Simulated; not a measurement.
# F2H4OSi (built from SMILES O[SiH](F)F.[H][H]): search for a transition state

Wanted: the transition state of a four-centre ligand exchange (form Si1–H7, O2–H6 and break Si1–O2, H6–H7). The guess is relaxed with those distances held, a saddle search follows, and vibrations and two downhill relaxations check it.

Program: an electronic-structure code, Gaussian basis. Level of theory: PBE0-D4, def2-SVP first, then def2-TZVP. These are calculated values, not measurements.

152 further runs of the same task are left out: 152 set aside as unsound or not needed. Runs told in other sessions of the task aren't counted.

## (1) Starting geometry

The guess: 8 atoms, charge 0, spin multiplicity 1.

Atoms are counted from 1 here; the program's logs count them from 0.

Bond lengths: Si1–O2 1.747 Å, Si1–F3 1.610 Å, Si1–F4 1.611 Å, Si1–H5 1.463 Å, O2–H6 1.174 Å, O2–H8 0.976 Å. Angles: O2–Si1–F3 114.8°, O2–Si1–F4 118.3°, O2–Si1–H5 97.3°, F3–Si1–F4 121.9°, F3–Si1–H5 97.8°, F4–Si1–H5 97.3°, Si1–O2–H6 87.4°, Si1–O2–H8 129.4°, H6–O2–H8 143.0°.

As a file:

```xyz
8
F2H4OSi
Si   -0.3265    0.4873   -0.1792
O     0.9163   -0.5876    0.4127
F    -0.5506    0.4463   -1.7732
F    -1.4960    0.9344    0.8345
H     0.4531    1.7243   -0.1197
H     0.1419   -1.4626    0.2949
H    -0.9843   -1.1472   -0.1079
H     1.8461   -0.3949    0.6379
```

Distances that are to change: Si1–H7 1.76 Å, O2–H6 1.17 Å, Si1–O2 1.75 Å, H6–H7 1.24 Å.

## (2) Relaxing the guess with the reacting distances held

Contents of hold/in.yaml:

```yaml
crystal:
  periodic: [false, false, false]
  atoms:
    - {symbol: Si, position_ang: [-0.326500, 0.487300, -0.179200]}
    - {symbol: O, position_ang: [0.916300, -0.587600, 0.412700]}
    - {symbol: F, position_ang: [-0.550600, 0.446300, -1.773200]}
    - {symbol: F, position_ang: [-1.496000, 0.934400, 0.834500]}
    - {symbol: H, position_ang: [0.453100, 1.724300, -0.119700]}
    - {symbol: H, position_ang: [0.141900, -1.462600, 0.294900]}
    - {symbol: H, position_ang: [-0.984300, -1.147200, -0.107900]}
    - {symbol: H, position_ang: [1.846100, -0.394900, 0.637900]}
basis:
  gaussian: {orbitals: def2-SVP}
hamiltonian: {xc: pbe0, dispersion: d4}
relax: {f_tol: 0.04, max_steps: 150, escape_saddle: false, constraints: [{distance: [0, 6]}, {distance: [1, 5]}, {distance: [0, 1]}, {distance: [5, 6]}]}
```

Started as:

```
dft run in.yaml --threads 4 --pin off --events-out ev --progress --plain --max-ram 9574MiB
```

The runs that follow: Force constants to start from; Saddle search in the small basis; Saddle search in triple zeta; Checking the order of the point; Relaxing after a step of 0.30 Å one way along the mode; Relaxing after a step of 0.30 Å the other way along the mode.

Before running it: what results should come out? Wanted: imaginary mode; barrier from the start side; barrier from the end side; energy of the step; pairs that change; zero-point energy at the saddle.

As calculated:

```
                       quantity                                                     value
                 imaginary mode                                                1263i cm⁻¹
    barrier from the start side                                                  2.414 eV
      barrier from the end side                                                  1.525 eV
             energy of the step                                                 +0.889 eV
              pairs that change  Si1–H7 formed, O2–H6 formed, Si1–O2 broken, H6–H7 broken
zero-point energy at the saddle                                                  1.202 eV
```

In words: One imaginary mode, 1263i cm⁻¹, makes this a first-order saddle. It joins the planned start and end. At PBE0-D4/def2-TZVP the electronic barrier is 2.414 eV, about 94 kT at 298 K, and the step runs 0.889 eV uphill. The barrier is thin enough for tunnelling; the leading (Wigner) term alone is a factor of 2.5 at 298 K. A step off the saddle overshot and began above it in energy, so the link to its end is likely but not proven.

Timing: 160 of the runs behind this (inputs of 2 to 8 atoms) needed 0.1 to 97 s of wall time each (median 1.1 s), on 4 threads of Arm Neoverse V2. Of these: PBE0-D4/def2-SVP (5 runs, 8 atoms), 0.5 to 22 s each; PBE0-D4/def2-TZVP relaxation (4 runs, 2 to 6 atoms), 0.15 to 5 s each; PBE0-D4/def2-TZVP vibrational analysis (7 runs, 2 to 8 atoms), 0.2 to 46 s each; PBE0-D4/def2-TZVP (2 runs, 8 atoms), 23 to 97 s each. Each time covers all that its run computed. The hosts were shared, so the times are rough. The program was a development build.
